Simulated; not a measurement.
# YHg: the cost of one run

Program: an electronic-structure code. Level of theory: DFT PBE, scalar-relativistic, plane waves, PAW. These are calculated values, not measurements.

### 1 Starting point

It takes space group Pm-3m (No. 221, cubic). Conventional cell: a = 3.682 Å, b = 3.682 Å, c = 3.682 Å, α = 90.00°, β = 90.00°, γ = 90.00°. Around Y (site symmetry m-3m) lie 8 Hg at 3.19 Å. Hg (site symmetry m-3m) has 8 Y at 3.19 Å as nearest neighbours.

As a file:

```cif
data_structure
_symmetry_space_group_name_H-M 'P 1'
_symmetry_Int_Tables_number 1
_cell_length_a 3.6820
_cell_length_b 3.6820
_cell_length_c 3.6820
_cell_angle_alpha 90.000
_cell_angle_beta 90.000
_cell_angle_gamma 90.000
_cell_volume 49.92
loop_
_atom_site_label
_atom_site_type_symbol
_atom_site_fract_x
_atom_site_fract_y
_atom_site_fract_z
_atom_site_occupancy
Y1 Y 0.50000 0.50000 0.50000 1
Hg1 Hg 0.00000 0.00000 0.00000 1
```

The cell is taken as given, not relaxed at this level.

### 2 The reference cell

The reference gives a free energy of -17663.1721 eV, pressure 2.60 GPa, largest force 0.000 eV/Å and gap on the mesh none (metal). It was computed beforehand with the settings of the runs below.

### 3 Setting up biaxial against axial strain

The cell is strained by p along both x and y and by q along z, with fractional coordinates fixed.

### 4 p = -0.050, q = -0.050

input.yaml

```yaml
crystal:
  lattice:
    - [3.4979, 0.0, 0.0]
    - [0.0, 3.4979, 0.0]
    - [0.0, 0.0, 3.4979]
  atoms:
    - { symbol: "Y", position: [0.5, 0.5, 0.5] }
    - { symbol: Hg, position: [0.0, 0.0, 0.0] }
basis:
  ecutwfc: 420
kpoints:
  mp_grid: { grid: [14, 14, 14] }
hamiltonian:
  xc: pbe
scf:
  occupations: { method: gaussian, width: 0.15 }
output:
  forces: true
  stress: true
  eigenvalues: true
```

On the command line:

```console
$ dft run input.yaml --threads 1 --pin off --max-ram 1228MiB --backend cpu --events-out ev --progress --plain --runs-dir out
```

What time and memory should one allow on 1 thread of an x86-64 CPU, shared host?

About 2.1 s, with a peak of 0.4 GiB.
